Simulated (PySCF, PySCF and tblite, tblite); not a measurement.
# C₄H₆F₂SSe: a path driven as rotation about a bond, and NMR exchange, part 2 of 2

PySCF and tblite. Atoms count from 0.

## 9. Barriers, rates and exchange

Job settings and geometry (Å):

```
{"job": {"smiles": "FC(F)C1CSC[Se]1", "charge": 0, "mult": 1, "motion": "rotation", "what": "crowded single bond", "atoms": [1, 3], "drives": [{"terms": [["t", [0, 1, 3, 4], 0.1111111111111111], ["t", [0, 1, 3, 7], 0.1111111111111111], ["t", [0, 1, 3, 9], 0.1111111111111111], ["t", [2, 1, 3, 4], 0.1111111111111111], ["t", [2, 1, 3, 7], 0.1111111111111111], ["t", [2, 1, 3, 9], 0.1111111111111111], ["t", [8, 1, 3, 4], 0.1111111111111111], ["t", [8, 1, 3, 7], 0.1111111111111111], ["t", [8, 1, 3, 9], 0.1111111111111111]], "by": 120, "n": 8}], "study": "path", "level": {"kind": "nmr", "xc": "PBE0", "basis": "pcSseg-1"}, "fields": [60, 200, 900], "first": 0, "seed": 65, "kind": "path"}, "charge": 0, "multiplicity": 1}
F     -2.183193    -1.585860    -0.723646
C     -1.681008    -0.625528     0.084854
F     -2.712258     0.203957     0.381304
C     -0.576451     0.130646    -0.634183
C      0.062811     1.179225     0.258268
S      1.162331     0.352216     1.446614
C      2.090155    -0.475422     0.145773
Se     0.795935    -1.205268    -1.179228
H     -1.345519    -1.100283     1.018964
H     -0.995064     0.580328    -1.539947
H      0.658875     1.879862    -0.327917
H     -0.690413     1.724648     0.826106
H      2.663753    -1.293530     0.575113
H      2.749367     0.234538    -0.354241
```

Standard output:

```text
stationary points (kcal/mol above the start)
  n  kind          group   xTB      DFT    lowest mode
  0  minimum      C1       0.00     0.00      62.8
  1  saddle       C1       4.01     5.81     -43.3
  2  minimum      C1       3.57     3.81      32.0

GFN2-xTB energies: T/K, barrier G, reaction G (kcal/mol), k forward, k back (1/s)
 150.00     4.15     3.41   2.81e+06    2.6e+11
 200.00     4.27     3.38   9.09e+07   4.54e+11
 250.00     4.40     3.36   7.43e+08   6.48e+11
 298.15     4.54     3.35   2.92e+09   8.29e+11
 350.00     4.71     3.33   8.41e+09   1.01e+12
 400.00     4.87     3.32   1.81e+10   1.18e+12
 500.00     5.23     3.30   5.38e+10    1.5e+12

PBE0/pcSseg-1 + D3(BJ) energies: T/K, barrier G, reaction G (kcal/mol), k forward, k back (1/s)
 150.00     5.95     3.65    6.8e+03   1.42e+09
 200.00     6.06     3.63   9.92e+05   9.13e+09
 250.00     6.19     3.61      2e+07   2.85e+10
 298.15     6.34     3.59   1.41e+08   6.03e+10
 350.00     6.50     3.58   6.36e+08   1.09e+11
 400.00     6.67     3.56   1.89e+09   1.68e+11
 500.00     7.03     3.55   8.84e+09   3.13e+11
```

Barriers by level (kcal/mol; entropies in cal/(mol K)). Zero-point and thermal terms come from xTB in every row. ΔG‡ leaves symmetry out; the rate counts one path; effective ΔG‡, where given, is the barrier that would give that rate by Eyring's equation alone:

| level | ΔE‡ | with zero-point | ΔH‡ | ΔS‡ | ΔG‡ (298 K) | ΔE of reaction | k at 298 K (1/s) | effective ΔG‡ |
| --- | --- | --- | --- | --- | --- | --- | --- | --- |
| GFN2-xTB | 4.01 | 3.95 | 3.40 | -3.8 | 4.54 | 3.57 | 2.9e+09 | 4.54 |
| PBE0/pcSseg-1 + D3(BJ) | 5.81 | 5.74 | 5.19 | -3.8 | 6.34 | 3.81 | 1.4e+08 | 6.34 |

Sites that the driver pairs across this motion, and where their lines would merge (no couplings; faster rotations or exchange between molecules can average them sooner):

| nucleus | sites: shielding (ppm) | proton frequency (MHz) | spread (Hz) | coalescence (K) | lines at 298 K |
| --- | --- | --- | --- | --- | --- |
| 19F | F0: 323.0; F0 (end): 295.9 | 900 | 22970 | not given | – |
| 19F | F2: 307.1; F2 (end): 291.3 | 900 | 13385 | not given | – |
| 77Se | Se7: 1306; Se7 (end): 1296 | 900 | 1830 | not given | – |
| 13C | C3: 123.7; C3 (end): 121.3 | 900 | 535 | not given | – |
| 13C | C1: 63.8; C1 (end): 65.8 | 900 | 454 | not given | – |
| 1H | H11: 28.28; H11 (end): 28.72 | 900 | 392 | not given | – |
| 13C | C6: 142.0; C6 (end): 143.6 | 900 | 373 | not given | – |
| 1H | H10: 28.82; H10 (end): 28.71 | 900 | 102 | not given | – |

A dash: the driver gave no coalescence for this row (it judged the minor form too scarce).

Rows that set an atom against itself at the end compare its shielding in the two forms.

## 10. Shieldings, start: LC-wPBE/pcSseg-1

Job settings and geometry (Å):

```
{"job": {"kind": "nmr", "xc": "LC-wPBE", "basis": "pcSseg-1", "pop": false}, "charge": 0, "multiplicity": 1}
F     -2.183193    -1.585860    -0.723646
C     -1.681008    -0.625528     0.084854
F     -2.712258     0.203957     0.381304
C     -0.576451     0.130646    -0.634183
C      0.062811     1.179225     0.258268
S      1.162331     0.352216     1.446614
C      2.090155    -0.475422     0.145773
Se     0.795935    -1.205268    -1.179228
H     -1.345519    -1.100283     1.018964
H     -0.995064     0.580328    -1.539947
H      0.658875     1.879862    -0.327917
H     -0.690413     1.724648     0.826106
H      2.663753    -1.293530     0.575113
H      2.749367     0.234538    -0.354241
```

Standard output:

```text
coarse grid: 59800 points
cycle   1  E = -3154.3544449137  dE =  4.171e-01  |g| = 1.112e+00  |ddm| = 3.559e+00
cycle   2  E = -3154.3770351829  dE = -2.259e-02  |g| = 1.002e+00  |ddm| = 1.096e+00
cycle   3  E = -3154.5169771223  dE = -1.399e-01  |g| = 1.417e-01  |ddm| = 5.759e-01
cycle   4  E = -3154.5197792281  dE = -2.802e-03  |g| = 4.001e-02  |ddm| = 9.668e-02
cycle   5  E = -3154.5200542292  dE = -2.750e-04  |g| = 9.522e-03  |ddm| = 4.280e-02
cycle   6  E = -3154.5200864061  dE = -3.218e-05  |g| = 2.987e-03  |ddm| = 2.012e-02
cycle   7  E = -3154.5200898507  dE = -3.445e-06  |g| = 9.084e-04  |ddm| = 6.192e-03
final grid: 125096 points
cycle   8  E = -3154.5199594244  dE = -5.449e-07  |g| = 8.383e-04  |ddm| = 2.929e-03
cycle   9  E = -3154.5199595040  dE = -7.961e-08  |g| = 7.574e-04  |ddm| = 1.507e-03
cycle  10  E = -3154.5199596241  dE = -1.202e-07  |g| = 1.093e-04  |ddm| = 5.930e-04
cycle  11  E = -3154.5199596298  dE = -5.627e-09  |g| = 5.414e-05  |ddm| = 2.395e-04
cycle  12  E = -3154.5199596317  dE = -1.939e-09  |g| = 1.455e-05  |ddm| = 2.101e-04
cycle  13  E = -3154.5199596318  dE = -7.776e-11  |g| = 4.546e-06  |ddm| = 2.792e-05
converged SCF energy = -3154.5199596318

GIAO shielding tensors (ppm)
atom      isotropic    diamagn.    paramagn.     s11        s22        s33       span
  0 F      329.368     471.003    -141.635    221.702    354.870    411.533    189.831
  1 C       66.404     242.650    -176.247     46.261     72.161     80.788     34.527
  2 F      317.366     471.614    -154.248    241.633    337.938    372.526    130.893
  3 C      133.738     248.277    -114.538     94.375    149.129    157.710     63.336
  4 C      149.902     248.494     -98.593    117.586    165.203    166.917     49.331
  5 S      471.404    1054.663    -583.259    264.091    433.072    717.049    452.957
  6 C      153.349     249.937     -96.588    109.417    169.192    181.437     72.020
  7 Se    1326.389    2996.841   -1670.452    904.605   1074.410   2000.153   1095.548
  8 H       25.693      27.624      -1.931     22.994     26.296     27.789      4.795
  9 H       28.072      30.021      -1.949     23.633     25.708     34.874     11.240
 10 H       29.097      29.914      -0.817     22.623     26.697     37.971     15.347
 11 H       28.660      29.319      -0.659     22.349     26.861     36.772     14.423
 12 H       28.367      28.939      -0.572     21.737     25.482     37.882     16.145
 13 H       28.055      29.287      -1.232     20.000     26.250     37.915     17.915
```

Run time: 44 s. Hardware: 1 thread of Arm Neoverse V2, shared host; peak memory 0.94 GiB.

This run: HOMO -9.41 eV, LUMO 1.58 eV; dipole 2.38 D.

## 11. Single-point energy, saddle of leg 1: LC-wPBE/pcSseg-1

Job settings and geometry (Å):

```
{"job": {"kind": "sp", "xc": "LC-wPBE", "basis": "pcSseg-1", "pop": false}, "charge": 0, "multiplicity": 1}
F     -1.344796    -1.874527     0.168396
C     -1.689091    -0.571791     0.109658
F     -2.855062    -0.522696    -0.577230
C     -0.626630     0.284556    -0.589105
C      0.118001     1.186288     0.380049
S      1.185494     0.135922     1.412516
C      2.032881    -0.584610    -0.005602
Se     0.736226    -0.852210    -1.494164
H     -1.892703    -0.238452     1.140101
H     -1.124794     0.872175    -1.366778
H      0.747703     1.898008    -0.156316
H     -0.559049     1.725622     1.041423
H      2.451373    -1.545588     0.286769
H      2.820447     0.087304    -0.349717
```

Standard output:

```text
coarse grid: 59800 points
cycle   1  E = -3154.3395946856  dE =  4.145e-01  |g| = 1.120e+00  |ddm| = 3.570e+00
cycle   2  E = -3154.3606848491  dE = -2.109e-02  |g| = 1.021e+00  |ddm| = 1.173e+00
cycle   3  E = -3154.5074974917  dE = -1.468e-01  |g| = 1.445e-01  |ddm| = 6.114e-01
cycle   4  E = -3154.5103632958  dE = -2.866e-03  |g| = 4.073e-02  |ddm| = 9.609e-02
cycle   5  E = -3154.5106506889  dE = -2.874e-04  |g| = 9.881e-03  |ddm| = 4.522e-02
cycle   6  E = -3154.5106849341  dE = -3.425e-05  |g| = 3.218e-03  |ddm| = 2.041e-02
cycle   7  E = -3154.5106887897  dE = -3.856e-06  |g| = 1.008e-03  |ddm| = 6.596e-03
final grid: 125096 points
cycle   8  E = -3154.5106213537  dE = -1.012e-06  |g| = 9.675e-04  |ddm| = 2.785e-03
cycle   9  E = -3154.5106215494  dE = -1.957e-07  |g| = 9.404e-04  |ddm| = 1.605e-03
cycle  10  E = -3154.5106215986  dE = -4.912e-08  |g| = 1.082e-04  |ddm| = 6.294e-04
cycle  11  E = -3154.5106216036  dE = -5.040e-09  |g| = 5.331e-05  |ddm| = 2.272e-04
cycle  12  E = -3154.5106216053  dE = -1.726e-09  |g| = 1.367e-05  |ddm| = 1.945e-04
cycle  13  E = -3154.5106216054  dE = -1.050e-10  |g| = 4.170e-06  |ddm| = 2.538e-05
converged SCF energy = -3154.5106216054
```

Wall time 28 s (1 thread of Arm Neoverse V2, shared host); peak memory 0.78 GiB.

This run: HOMO -9.23 eV, LUMO 1.60 eV; dipole 2.62 D.

## 12. Shieldings, end: LC-wPBE/pcSseg-1

Job settings and geometry (Å):

```
{"job": {"kind": "nmr", "xc": "LC-wPBE", "basis": "pcSseg-1", "pop": false}, "charge": 0, "multiplicity": 1}
F     -1.336221    -1.550953     0.791018
C     -1.770802    -0.495234     0.076474
F     -2.526547    -1.002449    -0.927656
C     -0.621755     0.306747    -0.518332
C      0.166439     1.103135     0.509008
S      1.335192     0.014914     1.380599
C      2.063311    -0.589519    -0.148954
Se     0.610770    -0.956778    -1.454449
H     -2.430727     0.106142     0.724591
H     -1.053198     0.971269    -1.273993
H      0.742206     1.888576     0.016554
H     -0.485244     1.547111     1.260864
H      2.601398    -1.512916     0.053574
H      2.733884     0.161975    -0.568087
```

Standard output:

```text
coarse grid: 59800 points
cycle   1  E = -3154.3411234812  dE =  4.219e-01  |g| = 1.121e+00  |ddm| = 3.563e+00
cycle   2  E = -3154.3638885937  dE = -2.277e-02  |g| = 1.021e+00  |ddm| = 1.177e+00
cycle   3  E = -3154.5107822228  dE = -1.469e-01  |g| = 1.454e-01  |ddm| = 6.069e-01
cycle   4  E = -3154.5136590082  dE = -2.877e-03  |g| = 4.053e-02  |ddm| = 9.441e-02
cycle   5  E = -3154.5139452405  dE = -2.862e-04  |g| = 9.923e-03  |ddm| = 4.491e-02
cycle   6  E = -3154.5139797897  dE = -3.455e-05  |g| = 3.048e-03  |ddm| = 2.045e-02
cycle   7  E = -3154.5139835842  dE = -3.795e-06  |g| = 8.983e-04  |ddm| = 6.757e-03
final grid: 125096 points
cycle   8  E = -3154.5138845247  dE = -5.719e-07  |g| = 7.721e-04  |ddm| = 2.893e-03
cycle   9  E = -3154.5138846042  dE = -7.942e-08  |g| = 6.556e-04  |ddm| = 1.468e-03
cycle  10  E = -3154.5138847152  dE = -1.110e-07  |g| = 1.046e-04  |ddm| = 5.617e-04
cycle  11  E = -3154.5138847212  dE = -6.064e-09  |g| = 5.584e-05  |ddm| = 2.562e-04
cycle  12  E = -3154.5138847233  dE = -2.103e-09  |g| = 1.547e-05  |ddm| = 2.087e-04
cycle  13  E = -3154.5138847235  dE = -1.219e-10  |g| = 5.815e-06  |ddm| = 3.492e-05
converged SCF energy = -3154.5138847235

GIAO shielding tensors (ppm)
atom      isotropic    diamagn.    paramagn.     s11        s22        s33       span
  0 F      306.336     473.482    -167.146    224.385    317.373    377.251    152.866
  1 C       68.647     238.328    -169.682     50.362     71.112     84.467     34.104
  2 F      302.867     471.522    -168.655    205.613    336.629    366.360    160.747
  3 C      131.573     247.920    -116.348     96.032    144.110    154.576     58.544
  4 C      149.984     248.019     -98.036    116.052    164.427    169.472     53.420
  5 S      455.158    1054.431    -599.274    237.406    423.934    704.133    466.726
  6 C      154.849     249.634     -94.785    111.010    170.916    182.621     71.610
  7 Se    1318.635    2996.278   -1677.643    817.037   1109.873   2028.995   1211.958
  8 H       25.707      27.535      -1.827     22.279     24.315     30.528      8.249
  9 H       28.100      30.443      -2.344     23.976     24.874     35.449     11.473
 10 H       29.011      29.861      -0.850     22.399     26.567     38.065     15.666
 11 H       29.083      29.558      -0.475     23.160     26.365     37.724     14.564
 12 H       28.370      28.858      -0.488     21.788     25.328     37.994     16.205
 13 H       27.989      29.272      -1.283     19.806     26.156     38.005     18.199
```

It took 44 s on 1 thread of Arm Neoverse V2, shared host; peak memory 0.94 GiB.

This run: HOMO -9.21 eV, LUMO 1.70 eV; dipole 2.94 D.

## 13. Second level: LC-wPBE/pcSseg-1 + D3(BJ)

Job settings and geometry (Å):

```
{"job": {"smiles": "FC(F)C1CSC[Se]1", "charge": 0, "mult": 1, "motion": "rotation", "what": "crowded single bond", "atoms": [1, 3], "drives": [{"terms": [["t", [0, 1, 3, 4], 0.1111111111111111], ["t", [0, 1, 3, 7], 0.1111111111111111], ["t", [0, 1, 3, 9], 0.1111111111111111], ["t", [2, 1, 3, 4], 0.1111111111111111], ["t", [2, 1, 3, 7], 0.1111111111111111], ["t", [2, 1, 3, 9], 0.1111111111111111], ["t", [8, 1, 3, 4], 0.1111111111111111], ["t", [8, 1, 3, 7], 0.1111111111111111], ["t", [8, 1, 3, 9], 0.1111111111111111]], "by": 120, "n": 8}], "study": "path", "level": {"kind": "nmr", "xc": "LC-wPBE", "basis": "pcSseg-1", "wide": true}, "fields": [60, 200, 900], "first": 0, "seed": 65, "kind": "pathvar"}, "charge": 0, "multiplicity": 1}
F     -2.183193    -1.585860    -0.723646
C     -1.681008    -0.625528     0.084854
F     -2.712258     0.203957     0.381304
C     -0.576451     0.130646    -0.634183
C      0.062811     1.179225     0.258268
S      1.162331     0.352216     1.446614
C      2.090155    -0.475422     0.145773
Se     0.795935    -1.205268    -1.179228
H     -1.345519    -1.100283     1.018964
H     -0.995064     0.580328    -1.539947
H      0.658875     1.879862    -0.327917
H     -0.690413     1.724648     0.826106
H      2.663753    -1.293530     0.575113
H      2.749367     0.234538    -0.354241
```

Standard output:

```text
stationary points (kcal/mol above the start)
  n  kind          group   xTB      DFT    lowest mode
  0  minimum      C1       0.00     0.00      62.8
  1  saddle       C1       4.01     5.82     -43.3
  2  minimum      C1       3.57     3.81      32.0

GFN2-xTB energies: T/K, barrier G, reaction G (kcal/mol), k forward, k back (1/s)
 150.00     4.15     3.41   2.81e+06    2.6e+11
 200.00     4.27     3.38   9.09e+07   4.54e+11
 250.00     4.40     3.36   7.43e+08   6.48e+11
 298.15     4.54     3.35   2.92e+09   8.29e+11
 350.00     4.71     3.33   8.41e+09   1.01e+12
 400.00     4.87     3.32   1.81e+10   1.18e+12
 500.00     5.23     3.30   5.38e+10    1.5e+12

PBE0/pcSseg-1 + D3(BJ) energies: T/K, barrier G, reaction G (kcal/mol), k forward, k back (1/s)
 150.00     5.95     3.65    6.8e+03   1.42e+09
 200.00     6.06     3.63   9.92e+05   9.13e+09
 250.00     6.19     3.61      2e+07   2.85e+10
 298.15     6.34     3.59   1.41e+08   6.03e+10
 350.00     6.50     3.58   6.36e+08   1.09e+11
 400.00     6.67     3.56   1.89e+09   1.68e+11
 500.00     7.03     3.55   8.84e+09   3.13e+11

LC-wPBE/pcSseg-1 + D3(BJ) energies: T/K, barrier G, reaction G (kcal/mol), k forward, k back (1/s)
 150.00     5.96     3.65   6.44e+03   1.35e+09
 200.00     6.08     3.63   9.52e+05    8.8e+09
 250.00     6.21     3.61   1.94e+07   2.77e+10
 298.15     6.35     3.59   1.37e+08   5.89e+10
 350.00     6.52     3.58   6.22e+08   1.07e+11
 400.00     6.68     3.57   1.86e+09   1.65e+11
 500.00     7.04     3.55   8.69e+09   3.09e+11
```

Barriers by level (kcal/mol; entropies in cal/(mol K)). Zero-point and thermal terms come from xTB in every row. ΔG‡ leaves symmetry out; the rate counts one path; effective ΔG‡, where given, is the barrier that would give that rate by Eyring's equation alone:

| level | ΔE‡ | with zero-point | ΔH‡ | ΔS‡ | ΔG‡ (298 K) | ΔE of reaction | k at 298 K (1/s) | effective ΔG‡ |
| --- | --- | --- | --- | --- | --- | --- | --- | --- |
| GFN2-xTB | 4.01 | 3.95 | 3.40 | -3.8 | 4.54 | 3.57 | 2.9e+09 | 4.54 |
| PBE0/pcSseg-1 + D3(BJ) | 5.81 | 5.74 | 5.19 | -3.8 | 6.34 | 3.81 | 1.4e+08 | 6.34 |
| LC-wPBE/pcSseg-1 + D3(BJ) | 5.82 | 5.76 | 5.21 | -3.8 | 6.35 | 3.81 | 1.4e+08 | 6.35 |

## 14. Outcome

This closing draws on all 2 parts.

```
                        quantity                             value
barrier (PBE0/pcSseg-1 + D3(BJ))  ΔE‡ 5.8, ΔG‡(298 K) 6.3 kcal/mol
              barrier (GFN2-xTB)                  ΔE‡ 4.0 kcal/mol
                   rate at 298 K                       1.4e+08 s⁻¹
                 end of the path       3.8 kcal/mol from the start
```

**Reading.** DFT puts the top 5.8 kcal/mol above the start (xTB: 4.0); the rate from the DFT barrier is 1.4e+08 s⁻¹ at 298 K. An error of 1.4 kcal/mol changes that rate tenfold.
